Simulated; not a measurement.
# WC4: a trial structure relaxed, part 2 of 3

The task: take a trial cell of WC4 to zero force and stress.

DFT PBE, scalar-relativistic, plane waves, PAW. The steps go on from the part before.

## 3. Coarse relaxation

input.yaml

```yaml
crystal:
  lattice:
    - [3.35143211, 0.0, 0.0]
    - [-1.67571606, 2.90242535, 0.0]
    - [0.0, 0.0, 7.86297181]
  atoms:
    - { symbol: W, position: [0.0, 0.0, 0.5] }
    - { symbol: C, position: [0.33333333, 0.66666667, 0.0] }
    - { symbol: C, position: [0.66666667, 0.33333333, 0.0] }
    - { symbol: C, position: [0.0, 0.0, 0.27803468] }
    - { symbol: C, position: [0.0, 0.0, 0.72196532] }
basis:
  ecutwfc: 420
kpoints:
  mp_grid: { grid: [6, 6, 2] }
hamiltonian:
  xc: pbe
scf:
  occupations: { method: gaussian, width: 0.1 }
  lower_state_search: "off"
output:
  forces: true
  stress: true
  eigenvalues: true
relax:
  adjacent_minimum: "off"
  f_tol: 0.04
  max_steps: 70
  cell: { stress_tol: 0.4 }
```

On the command line:

```
> dft run input.yaml --threads 1 --pin off --max-ram 2560MiB --backend cpu --events-out ev --progress --plain --runs-dir out
```

The log of the run:

```text
Warning: RAYON_NUM_THREADS=1 ignored (pool sized by the plan → 1); use --threads N
Engine: dft, aarch64-unknown-linux-gnu
Pseudopotentials: kind: paw
Pseudopotential: W, paw, valence charge 14, recommended cutoff 420 eV (normal), W.paw
Pseudopotential: C, paw, valence charge 4, recommended cutoff 420 eV (normal), C.paw
Functional definition: PBE
  parameter kappa = 0.804
  parameter beta = 0.06672455060314922
  exchange = pbe_x(kappa = kappa, mu = beta*pi^2/3)
  correlation = pbe_c(beta = beta)
Crystal: 5 atoms, lattice volume = 76.485 Å³
Basis set: ecut = 420 eV, 1515 PW (Γ), exchange–correlation on 48×48×108 points (8 copies of the dense FFT grid, shifted against one another)
Bands: 20, of which v1, the nominal top of the filled ones, is band 15 counted from 1 (14 counted from 0)
Symmetry: 24 space group operations
Space group: P6/mmm (ITA 191), of the structure as read, at distance tolerance 4.2e-5 Å
k-points: 14 of 72
Non-local potential: W, projectors of the file, l = 0: 3, l = 1: 2, l = 2: 2, l = 3: 1
Non-local potential: C, projectors of the file, l = 0: 2, l = 1: 2, l = 2: 1
PAW form: soft (Blöchl's): semilocal exchange-correlation on the pseudo side does not see the compensation charge
PAW one-centre angular grid: W, 590 points (default); XC on 64 Gauss nodes
PAW one-centre angular grid: C, 110 points (default); XC on 64 Gauss nodes
Initial density: superposition of atomic densities (neutral atoms: chi_scale 0, normalization atom), corrected by the library's trained network
Initial wavefunctions: pseudopotential atomic-orbital guess
Functional: x = pbe(κ = 0.804, μ = 0.2195149727645171), c = pbe(β = 0.06672455060314922)
SCF iter   1: F=—  HF=-11370.841626 eV  |F-HF|=—  |Δ(HF+E_count)|=         —  Δρ=5.90e-2  dr2=1.64e1  ethr=1.77e-3  ⟨swp⟩=4.9  Hψ=1286  notcnv=0
preconditioner: auto → Kerker (q_TF=auto, 2.334 Å⁻¹)  [metal: Δε(μ)=0.097 eV  Ē_g=6.548 eV  σ=0.100 eV  W_gap=0.47  n_scr=22 (ndim 8)  ℏωp=19.9 eV  f_vac=0.000  D(μ)=3.21/eV (n_scr^D=36)]
SCF iter   2: F=—  HF=-11370.002635 eV  |F-HF|=—  |Δ(HF+E_count)|=   8.39e-1  Δρ=2.53e-2  dr2=3.67e0  ethr=1.77e-3  ⟨swp⟩=2.0  Hψ=452  notcnv=0  defer=4
SCF iter   3: F=—  HF=-11369.705862 eV  |F-HF|=—  |Δ(HF+E_count)|=   2.97e-1  Δρ=7.86e-3  dr2=1.11e-1  ethr=1.77e-3  ⟨swp⟩=2.0  Hψ=382  notcnv=0  defer=3
SCF iter   4: F=—  HF=-11369.683146 eV  |F-HF|=—  |Δ(HF+E_count)|=   2.27e-2  Δρ=2.69e-3  dr2=4.43e-2  ethr=3.70e-4  ⟨swp⟩=1.9  Hψ=403  notcnv=0  defer=2
SCF iter   5: F=—  HF=-11369.680445 eV  |F-HF|=—  |Δ(HF+E_count)|=   2.70e-3  Δρ=1.59e-3  dr2=3.86e-3  ethr=1.48e-4  ⟨swp⟩=1.1  Hψ=278  notcnv=0  defer=2
SCF iter   6: F=—  HF=-11369.680310 eV  |F-HF|=—  |Δ(HF+E_count)|=   1.35e-4  Δρ=3.15e-4  dr2=1.06e-4  ethr=1.29e-5  ⟨swp⟩=2.2  Hψ=348  notcnv=0  defer=2
SCF iter   7: F=—  HF=-11369.680347 eV  |F-HF|=—  |Δ(HF+E_count)|=   3.64e-5  Δρ=7.77e-5  dr2=7.57e-6  ethr=3.54e-7  ⟨swp⟩=2.2  Hψ=415  notcnv=0  defer=2
SCF iter   8: F=—  HF=-11369.680424 eV  |F-HF|=—  |Δ(HF+E_count)|=   7.78e-5  Δρ=3.16e-5  dr2=2.02e-6  ethr=2.52e-8  ⟨swp⟩=2.1  Hψ=433  notcnv=0  defer=2
SCF iter   9: F=-11369.680425 eV  HF=-11369.680425 eV  |F-HF|=6.84e-9  |Δ(HF+E_count)|=   3.02e-7  Δρ=5.93e-6  dr2=3.98e-8  ethr=3.33e-10  ⟨swp⟩=4.6  Hψ=1062  notcnv=0
SCF 1 converged in 9 iterations: F = -11369.680425 eV  dr2 = 3.98e-8
relax step   1: F+E_penalty+E_count = -11369.68042472 eV  Δ(F+E_penalty+E_count) = +0.000e0 eV  max|allowed force component| = 4.519e0 eV/Å  Δτ_max = 0.0000 Å  P = -14.708 GPa  Ω = 76.485 Å³  (9 SCF iters, dr2 threshold 1.00e-7 eV, accepted)
Crystal: 5 atoms, lattice volume = 70.059 Å³
Basis set: ecut = 420 eV, 1371 PW (Γ), exchange–correlation on 48×48×108 points (8 copies of the dense FFT grid, shifted against one another)
Initial density: handed on by an earlier stage of this run
Initial wavefunctions: those handed on with the density
iter 1 solved again at ethr=1.99e-3 eV; its pass at ethr=3.10e-3 eV (dr2=5.97e-1 eV) is discarded
SCF iter   1: F=—  HF=-11372.072514 eV  |F-HF|=—  |Δ(HF+E_count)|=         —  Δρ=1.49e-2  dr2=5.99e-1  ethr=1.99e-3  ⟨swp⟩=1.0  Hψ=1880  notcnv=0
preconditioner: auto → none  [insulator: Δε(μ)=0.282 eV  Ē_g=6.776 eV  σ=0.100 eV  W_gap=0.66  n_scr=12 (ndim 8)  ℏωp=20.8 eV  f_vac=0.000  D(μ)=1.47/eV (n_scr^D=4)  ε∞_Penn≈10.4]
SCF iter   2: F=—  HF=-11372.014264 eV  |F-HF|=—  |Δ(HF+E_count)|=   5.83e-2  Δρ=4.07e-3  dr2=2.03e-2  ethr=1.99e-3  ⟨swp⟩=2.0  Hψ=374  notcnv=0
SCF iter   3: F=—  HF=-11372.012333 eV  |F-HF|=—  |Δ(HF+E_count)|=   1.93e-3  Δρ=1.95e-3  dr2=3.61e-3  ethr=6.78e-5  ⟨swp⟩=1.6  Hψ=403  notcnv=0  defer=1
SCF iter   4: F=—  HF=-11372.012392 eV  |F-HF|=—  |Δ(HF+E_count)|=   5.99e-5  Δρ=5.51e-4  dr2=3.68e-4  ethr=1.20e-5  ⟨swp⟩=1.6  Hψ=306  notcnv=0  defer=1
SCF iter   5: F=—  HF=-11372.012463 eV  |F-HF|=—  |Δ(HF+E_count)|=   7.02e-5  Δρ=1.88e-4  dr2=5.46e-5  ethr=1.23e-6  ⟨swp⟩=1.2  Hψ=288  notcnv=0  defer=1
SCF iter   6: F=—  HF=-11372.012462 eV  |F-HF|=—  |Δ(HF+E_count)|=   1.14e-6  Δρ=5.00e-5  dr2=2.79e-6  ethr=1.82e-7  ⟨swp⟩=1.1  Hψ=276  notcnv=0  defer=1
SCF iter   7: F=—  HF=-11372.012461 eV  |F-HF|=—  |Δ(HF+E_count)|=   1.82e-7  Δρ=2.07e-5  dr2=6.67e-7  ethr=1.67e-9  ⟨swp⟩=5.9  Hψ=1122  notcnv=0
SCF iter   8: F=-11372.012461 eV  HF=-11372.012461 eV  |F-HF|=1.17e-8  |Δ(HF+E_count)|=   5.64e-8  Δρ=3.56e-6  dr2=1.35e-8  ethr=1.67e-9  ⟨swp⟩=4.6  Hψ=1013  notcnv=0
SCF 2 converged in 8 iterations: F = -11372.012461 eV  dr2 = 1.35e-8
relax step   2: F+E_penalty+E_count = -11372.01246132 eV  Δ(F+E_penalty+E_count) = -2.332e0 eV  max|allowed force component| = 1.463e0 eV/Å  Δτ_max = 0.0476 Å  P = -22.068 GPa  Ω = 70.059 Å³  energy of the carried Pulay correction = +9.843e-3 eV  (8 SCF iters, dr2 threshold 5.00e-7 eV, accepted)
Crystal: 5 atoms, lattice volume = 63.756 Å³
Basis set: ecut = 420 eV, 1227 PW (Γ), exchange–correlation on 48×48×108 points (8 copies of the dense FFT grid, shifted against one another)
iter 1 solved again at ethr=1.41e-3 eV; its pass at ethr=3.10e-3 eV (dr2=4.24e-1 eV) is discarded
SCF iter   1: F=—  HF=-11373.982525 eV  |F-HF|=—  |Δ(HF+E_count)|=         —  Δρ=1.39e-2  dr2=4.24e-1  ethr=1.41e-3  ⟨swp⟩=1.0  Hψ=1905  notcnv=0
preconditioner: auto → Kerker (q_TF=auto, 2.406 Å⁻¹)  [metal: Δε(μ)=0.066 eV  Ē_g=7.254 eV  σ=0.100 eV  W_gap=0.35  n_scr=12 (ndim 8)  ℏωp=21.8 eV  f_vac=0.000  D(μ)=1.42/eV (n_scr^D=4)]
SCF iter   2: F=—  HF=-11373.944928 eV  |F-HF|=—  |Δ(HF+E_count)|=   3.76e-2  Δρ=6.43e-3  dr2=9.49e-2  ethr=1.41e-3  ⟨swp⟩=1.7  Hψ=294  notcnv=0
SCF iter   3: F=—  HF=-11373.932322 eV  |F-HF|=—  |Δ(HF+E_count)|=   1.26e-2  Δρ=1.73e-3  dr2=1.01e-2  ethr=3.16e-4  ⟨swp⟩=1.7  Hψ=302  notcnv=0
SCF iter   4: F=—  HF=-11373.931155 eV  |F-HF|=—  |Δ(HF+E_count)|=   1.17e-3  Δρ=7.00e-4  dr2=7.91e-4  ethr=3.37e-5  ⟨swp⟩=1.1  Hψ=361  notcnv=0
SCF iter   5: F=—  HF=-11373.931088 eV  |F-HF|=—  |Δ(HF+E_count)|=   6.69e-5  Δρ=1.98e-4  dr2=1.34e-4  ethr=2.64e-6  ⟨swp⟩=2.4  Hψ=379  notcnv=0
SCF iter   6: F=—  HF=-11373.931143 eV  |F-HF|=—  |Δ(HF+E_count)|=   5.53e-5  Δρ=6.72e-5  dr2=8.32e-6  ethr=4.46e-7  ⟨swp⟩=1.9  Hψ=330  notcnv=0
SCF iter   7: F=—  HF=-11373.931142 eV  |F-HF|=—  |Δ(HF+E_count)|=   9.42e-7  Δρ=2.36e-5  dr2=1.25e-6  ethr=2.77e-8  ⟨swp⟩=2.1  Hψ=353  notcnv=0
SCF iter   8: F=-11373.931142 eV  HF=-11373.931142 eV  |F-HF|=7.02e-8  |Δ(HF+E_count)|=   5.63e-8  Δρ=6.37e-6  dr2=1.01e-7  ethr=1.67e-9  ⟨swp⟩=5.6  Hψ=1023  notcnv=0
SCF 3 converged in 8 iterations: F = -11373.931142 eV  dr2 = 1.01e-7
relax step   3: F+E_penalty+E_count = -11373.93114199 eV  Δ(F+E_penalty+E_count) = -1.919e0 eV  max|allowed force component| = 1.253e-1 eV/Å  Δτ_max = 0.0143 Å  P = -23.382 GPa  Ω = 63.756 Å³  energy of the carried Pulay correction = +2.038e-2 eV  (8 SCF iters, dr2 threshold 5.00e-7 eV, accepted)
[... from here on, the SCF cycles and remarks between the steps are left out ...]
relax step   4: F+E_penalty+E_count = -11375.47374594 eV  Δ(F+E_penalty+E_count) = -1.543e0 eV  max|allowed force component| = 1.611e-2 eV/Å  Δτ_max = 0.0071 Å  P = -14.458 GPa  Ω = 57.678 Å³  energy of the carried Pulay correction = +3.148e-2 eV  (7 SCF iters, dr2 threshold 5.00e-7 eV, accepted)
relax step   5: F+E_penalty+E_count = -11376.55943698 eV  Δ(F+E_penalty+E_count) = -1.086e0 eV  max|allowed force component| = 5.349e-1 eV/Å  Δτ_max = 0.0405 Å  P = +1.040 GPa  Ω = 52.973 Å³  energy of the carried Pulay correction = +4.079e-2 eV  (6 SCF iters, dr2 threshold 5.00e-7 eV, accepted)
relax step   6: F+E_penalty+E_count = -11376.87003060 eV  Δ(F+E_penalty+E_count) = -3.106e-1 eV  max|allowed force component| = 5.792e-1 eV/Å  Δτ_max = 0.0443 Å  P = +2.885 GPa  Ω = 53.457 Å³  energy of the carried Pulay correction = +3.980e-2 eV  (6 SCF iters, dr2 threshold 5.00e-7 eV, accepted)
relax step   7: F+E_penalty+E_count = -11377.08037952 eV  Δ(F+E_penalty+E_count) = -2.103e-1 eV  max|allowed force component| = 1.001e-1 eV/Å  Δτ_max = 0.0248 Å  P = +0.477 GPa  Ω = 54.629 Å³  energy of the carried Pulay correction = +3.744e-2 eV  (7 SCF iters, dr2 threshold 5.00e-7 eV, accepted)
relax step   8: F+E_penalty+E_count = -11377.12446079 eV  Δ(F+E_penalty+E_count) = -4.408e-2 eV  max|allowed force component| = 1.390e-1 eV/Å  Δτ_max = 0.0370 Å  P = +1.217 GPa  Ω = 55.464 Å³  energy of the carried Pulay correction = +3.578e-2 eV  (6 SCF iters, dr2 threshold 5.00e-7 eV, accepted)
relax step   9: F+E_penalty+E_count = -11377.22541601 eV  Δ(F+E_penalty+E_count) = -1.010e-1 eV  max|allowed force component| = 8.424e-1 eV/Å  Δτ_max = 0.0304 Å  P = +0.165 GPa  Ω = 56.728 Å³  energy of the carried Pulay correction = +3.331e-2 eV  (6 SCF iters, dr2 threshold 5.00e-7 eV, accepted)
relax step  10: F+E_penalty+E_count = -11377.10851510 eV  Δ(F+E_penalty+E_count) = +1.169e-1 eV  max|allowed force component| = 5.807e-1 eV/Å  Δτ_max = 0.0497 Å  P = +3.106 GPa  Ω = 55.335 Å³  energy of the carried Pulay correction = +3.603e-2 eV  (6 SCF iters, dr2 threshold 5.00e-7 eV, rejected (line search))
relax step  11: F+E_penalty+E_count = -11377.28404519 eV  Δ(F+E_penalty+E_count) = -5.863e-2 eV  max|allowed force component| = 2.953e-1 eV/Å  Δτ_max = 0.0471 Å  P = -1.675 GPa  Ω = 56.024 Å³  energy of the carried Pulay correction = +3.468e-2 eV  (7 SCF iters, accepted)
relax step  12: F+E_penalty+E_count = -11377.29204722 eV  Δ(F+E_penalty+E_count) = -8.002e-3 eV  max|allowed force component| = 1.827e-2 eV/Å  Δτ_max = 0.0040 Å  P = +0.555 GPa  Ω = 55.529 Å³  energy of the carried Pulay correction = +3.565e-2 eV  (6 SCF iters, dr2 threshold 5.00e-7 eV, accepted)
relax step  13: F+E_penalty+E_count = -11377.29194135 eV  Δ(F+E_penalty+E_count) = +1.059e-4 eV  max|allowed force component| = 8.185e-3 eV/Å  Δτ_max = 0.0053 Å  P = -0.089 GPa  Ω = 55.806 Å³  energy of the carried Pulay correction = +3.510e-2 eV  (6 SCF iters, dr2 threshold 5.00e-7 eV, accepted)
relax step  14: F+E_penalty+E_count = -11377.45320980 eV  Δ(F+E_penalty+E_count) = -1.613e-1 eV  max|allowed force component| = 8.973e-3 eV/Å  Δτ_max = 0.0000 Å  P = +2.291 GPa  Ω = 55.806 Å³  stress off target by 7.13e0 GPa  SCF on the basis re-selected at this cell (its energy is not comparable with the rows above)  (6 SCF iters)
relax step  15: F+E_penalty+E_count = -11377.51959356 eV  Δ(F+E_penalty+E_count) = -6.638e-2 eV  max|allowed force component| = 1.316e-1 eV/Å  Δτ_max = 0.0680 Å  P = +1.867 GPa  Ω = 58.039 Å³  energy of the carried Pulay correction = -5.556e-3 eV  (6 SCF iters, dr2 threshold 5.00e-7 eV, accepted)
relax step  16: F+E_penalty+E_count = -11377.54592163 eV  Δ(F+E_penalty+E_count) = -2.633e-2 eV  max|allowed force component| = 4.577e-2 eV/Å  Δτ_max = 0.0520 Å  P = +0.292 GPa  Ω = 60.325 Å³  energy of the carried Pulay correction = -1.105e-2 eV  (6 SCF iters, dr2 threshold 5.00e-7 eV, accepted)
relax step  17: F+E_penalty+E_count = -11377.54678032 eV  Δ(F+E_penalty+E_count) = -8.587e-4 eV  max|allowed force component| = 6.918e-3 eV/Å  Δτ_max = 0.0263 Å  P = -0.071 GPa  Ω = 61.433 Å³  energy of the carried Pulay correction = -1.372e-2 eV  (6 SCF iters, dr2 threshold 5.00e-7 eV, accepted)
relax step  18: F+E_penalty+E_count = -11377.57750114 eV  Δ(F+E_penalty+E_count) = -3.072e-2 eV  max|allowed force component| = 2.154e-3 eV/Å  Δτ_max = 0.0000 Å  P = +0.483 GPa  Ω = 61.433 Å³  stress off target by 1.12e0 GPa  SCF on the basis re-selected at this cell (its energy is not comparable with the rows above)  (6 SCF iters)
relax step  19: F+E_penalty+E_count = -11377.58008749 eV  Δ(F+E_penalty+E_count) = -2.586e-3 eV  max|allowed force component| = 2.567e-3 eV/Å  Δτ_max = 0.0289 Å  P = +0.188 GPa  Ω = 62.692 Å³  energy of the carried Pulay correction = -3.057e-3 eV  (6 SCF iters, dr2 threshold 5.00e-7 eV, accepted)
relax step  20: F+E_penalty+E_count = -11377.57915617 eV  Δ(F+E_penalty+E_count) = +9.313e-4 eV  max|allowed force component| = 1.480e-3 eV/Å  Δτ_max = 0.0166 Å  P = +0.025 GPa  Ω = 63.438 Å³  energy of the carried Pulay correction = -5.037e-3 eV  (6 SCF iters, dr2 threshold 4.59e-7 eV, accepted)
Basis set: ecut = 420 eV, 1255 PW (Γ), exchange–correlation on 36×36×160 points (8 copies of the dense FFT grid, shifted against one another)
iter 1 solved again at ethr=1.31e-7 eV; its pass at ethr=3.10e-3 eV (dr2=3.93e-5 eV) is discarded
SCF iter   1: F=—  HF=-11377.585145 eV  |F-HF|=—  |Δ(HF+E_count)|=         —  Δρ=2.37e-4  dr2=5.81e-6  ethr=1.31e-7  ⟨swp⟩=3.4  Hψ=2177  notcnv=0
preconditioner: auto → LDOS  [insulator: Δε(μ)=0.169 eV  Ē_g=8.246 eV  σ=0.100 eV  W_gap=0.55  n_scr=8 (ndim 8)  ℏωp=21.9 eV  f_vac=0.087  D(μ)=3.49/eV (n_scr^D=40)  ε∞_Penn≈8.0  β→1.0]
SCF iter   2: F=—  HF=-11377.585278 eV  |F-HF|=—  |Δ(HF+E_count)|=   1.32e-4  Δρ=2.34e-5  dr2=2.77e-7  ethr=1.94e-8  ⟨swp⟩=2.0  Hψ=430  notcnv=0
SCF iter   3: F=—  HF=-11377.585278 eV  |F-HF|=—  |Δ(HF+E_count)|=   6.28e-7  Δρ=5.42e-6  dr2=6.41e-8  ethr=9.24e-10  ⟨swp⟩=2.2  Hψ=441  notcnv=0
SCF iter   4: F=—  HF=-11377.585278 eV  |F-HF|=—  |Δ(HF+E_count)|=   6.46e-9  Δρ=3.13e-6  dr2=1.71e-8  ethr=2.14e-10  ⟨swp⟩=1.1  Hψ=282  notcnv=0
SCF iter   5: F=-11377.585278 eV  HF=-11377.585278 eV  |F-HF|=1.47e-9  |Δ(HF+E_count)|=   2.12e-9  Δρ=7.96e-7  dr2=1.74e-9  ethr=1.07e-11  ⟨swp⟩=4.4  Hψ=1132  notcnv=0
SCF 21 converged in 5 iterations: F = -11377.585278 eV  dr2 = 1.74e-9
relax step  21: F+E_penalty+E_count = -11377.58527839 eV  Δ(F+E_penalty+E_count) = -6.122e-3 eV  max|allowed force component| = 1.784e-3 eV/Å  Δτ_max = 0.0000 Å  P = +0.060 GPa  Ω = 63.438 Å³  stress off target by 1.98e-1 GPa  SCF on the basis re-selected at this cell (its energy is not comparable with the rows above)  (5 SCF iters)
basis re-selected at this cell: Δ(F+E_penalty+E_count) = -6.122e-3 eV, ΔP = +0.035 GPa vs the last step (what re-selecting the basis moved, of the pressure what is left beyond the Pulay correction that the steps carried, after the strain that the cell walked since its last selection, with what the two solves' SCF thresholds leave and, on support functions, any second-order correction that the steps lacked; it is no measure of the basis error at this ecutwfc). The dense FFT grid was sized anew with the basis: this SCF ran on 18×18×80 points, the steps before it on 18×18×75, so part of this shift can come from that change (see relax.cell in the input reference). This SCF's stress stands 1.98e-1 GPa from its target on what of the cell is left free (relax.cell.stress_tol is 4.00e-1 GPa) and its largest allowed force component is 1.78e-3 eV/Å (relax.f_tol is 4.00e-2 eV/Å): within both
SCF converged after 5 iterations
Free energy (F): -11377.585278 eV
Harris-Foulkes:  -11377.585278 eV  (|F-HF|=1.47e-9)
Internal energy: -11377.567851 eV  (E = F + TS)
E sigma→0 (E₀):  -11377.576565 eV
Entropy (-TS):   -0.017427 eV (-3.485 meV/atom)
Fermi energy:    8.156065 eV
--- Per-component energies (eV) ---
  E_band       = -265.445136
  E_kinetic    = 781.398930
  E_local      = -3281.711913  (includes V_loc(G=0)·N_el)
  E_nonlocal   = 113.611120
  E_hartree    = 1367.389645
  E_xc         = -451.167599
  E_vxc        = -466.172820  (∫ρ·V_xc dr)
  E_paw        = -8956.293373  (= ΣΔE_a)
  E_vpaw       = -147.352162  (= ΣTr[D̂ρ^β])
  E_aug_tail   = -0.000042  (compensation charges beyond the density's cutoff)
  E_ewald      = -950.794618
  E_smearing   = -0.017427  (= −TS)
  E_closure    = 0.000000  (closes the sum)
  Σ components = -11377.585278   (vs F -11377.585278, Δ=0.00e0)
--- Forces (eV/Å), atoms counted from 1 ---
  atom   1  W      0.00000000    -0.00000000     0.00000000
  atom   2  C     -0.00000000     0.00000000    -0.00000000
  atom   3  C      0.00000000     0.00000000     0.00000000
  atom   4  C      0.00000000     0.00000000     0.00178372
  atom   5  C     -0.00000000    -0.00000000    -0.00178372
  max |Σ_I F_I| component: 1.48e-16 eV/Å
--- Stress (GPa, compression-positive) ---
       -0.008757       0.000000       0.000000
       -0.000000      -0.008757       0.000000
        0.000000       0.000000       0.198070
  P = ⅓ Tr σ = 0.0602 GPa (0.602 kbar)
--- Band table (eV; the first three rows and the last of 14) ---
  k-point 0: bands = ["-65.6862", "-30.1090", "-28.8174", "-28.8174", "-10.5564", "-4.4931", "-3.3523", "0.8359", "1.3414", "4.1989", "5.1063", "5.1063", "6.1527", "7.4650", "7.4650", "11.1929", "11.1929", "12.8624", "12.8624", "14.0283"]
  k-point 1: bands = ["-65.6862", "-30.1090", "-28.8174", "-28.8174", "-10.5564", "-4.4962", "-3.3453", "0.8075", "1.3428", "4.3287", "5.1062", "5.1062", "5.9984", "7.4650", "7.4650", "11.1926", "11.1926", "12.8623", "12.8623", "14.4988"]
  k-point 2: bands = ["-65.6125", "-30.0079", "-29.4938", "-28.9670", "-9.9401", "-3.8010", "-2.7610", "2.0562", "2.3553", "2.9107", "4.0812", "4.6874", "6.3176", "6.3930", "8.8906", "8.9384", "10.6257", "11.0967", "12.3819", "12.6101"]
  k-point 13: bands = ["-65.3482", "-30.5836", "-30.5836", "-29.6414", "-4.1161", "-4.1161", "-1.6914", "0.2760", "1.6632", "4.3006", "4.3006", "5.6090", "5.6090", "7.4008", "7.9194", "7.9194", "8.3589", "8.3589", "9.3912", "9.3912"]
--- Relaxed structure (18 steps of the walk, 17 accepted, 3 SCFs on fresh bases) ---
  F+E_penalty+E_count = -11377.58527839 eV   max|allowed force component| = 1.784e-3 eV/Å   (the final SCF, on the basis selected at the relaxed cell)
  cell:  # Å, volume = 63.4383 Å³
    - [2.543545143373538, 2.1908790392535535e-9, -1.2164702661010536e-33]
    - [-1.2717725735841259, 2.2027747087385765, 6.082351339579525e-34]
    - [-1.1891771301102756e-33, 9.513417040882203e-34, 11.322484091436126]
  atoms:
    - { symbol: W, position: [-2.2544135395491555e-33, -1.0932905173859591e-33, 0.5] }
    - { symbol: C, position: [0.33333333333333337, 0.6666666666666667, 1.5443352240426963e-19] }
    - { symbol: C, position: [0.6666666666666665, 0.33333333333333337, 1.544335224042697e-19] }
    - { symbol: C, position: [2.040086063107534e-33, 1.7439624469242365e-33, 0.3131702745572263] }
    - { symbol: C, position: [3.3490657576415854e-33, 4.596574173675038e-33, 0.6868297254427738] }
```

Wall time 26 s (1 thread of Arm Neoverse V2, shared host); peak memory 0.32 GiB.

Step by step:

| step | energy from step 1 (eV/cell) | largest force component (eV/Å) | pressure (GPa) | volume (Å³) |
| --- | --- | --- | --- | --- |
| 1 | 0.0000 | 4.5187 | -14.71 | 76.49 |
| 2 | -2.3320 | 1.4627 | -22.07 | 70.06 |
| 3 | -4.2507 | 0.1253 | -23.38 | 63.76 |
| 4 | -5.7933 | 0.0161 | -14.46 | 57.68 |
| 5 | -6.8790 | 0.5349 | 1.04 | 52.97 |
| 6 | -7.1896 | 0.5792 | 2.88 | 53.46 |
| 7 | -7.4000 | 0.1001 | 0.48 | 54.63 |
| 8 | -7.4440 | 0.1390 | 1.22 | 55.46 |
| 9 | -7.5450 | 0.8424 | 0.16 | 56.73 |
| 10 | -7.4281 | 0.5807 | 3.11 | 55.34 |
| 11 | -7.6036 | 0.2953 | -1.67 | 56.02 |
| 12 | -7.6116 | 0.0183 | 0.56 | 55.53 |
| 13 | -7.6115 | 0.0082 | -0.09 | 55.81 |
| 14 | -7.7728 | 0.0090 | 2.29 | 55.81 |
| 15 | -7.8392 | 0.1316 | 1.87 | 58.04 |
| 16 | -7.8655 | 0.0458 | 0.29 | 60.33 |
| 17 | -7.8664 | 0.0069 | -0.07 | 61.43 |
| 18 | -7.8971 | 0.0022 | 0.48 | 61.43 |
| 19 | -7.8997 | 0.0026 | 0.19 | 62.69 |
| 20 | -7.8987 | 0.0015 | 0.03 | 63.44 |
| 21 | -7.9049 | 0.0018 | 0.06 | 63.44 |

Step 1 is the start. Steps 14, 18, 21 each repeat the geometry before them on a plane-wave basis chosen anew, so the energy can jump there without any move. Step 10 was tried and not accepted.

|  | before | after | change |
| --- | --- | --- | --- |
| a (Å) | 3.351 | 2.544 | -24.1 % |
| b (Å) | 3.351 | 2.544 | -24.1 % |
| c (Å) | 7.863 | 11.322 | +44.0 % |
| volume (Å³/atom) | 15.30 | 12.69 | -17.1 % |
| shortest distance (Å) | 1.745 | 1.469 | -15.9 % |
| space group (0.01 Å) | P6/mmm | P6/mmm | same |

Forces and stress were held to the start's 24 operations: a distortion of lower symmetry was not tested.

(Continued in part 3 of 3.)
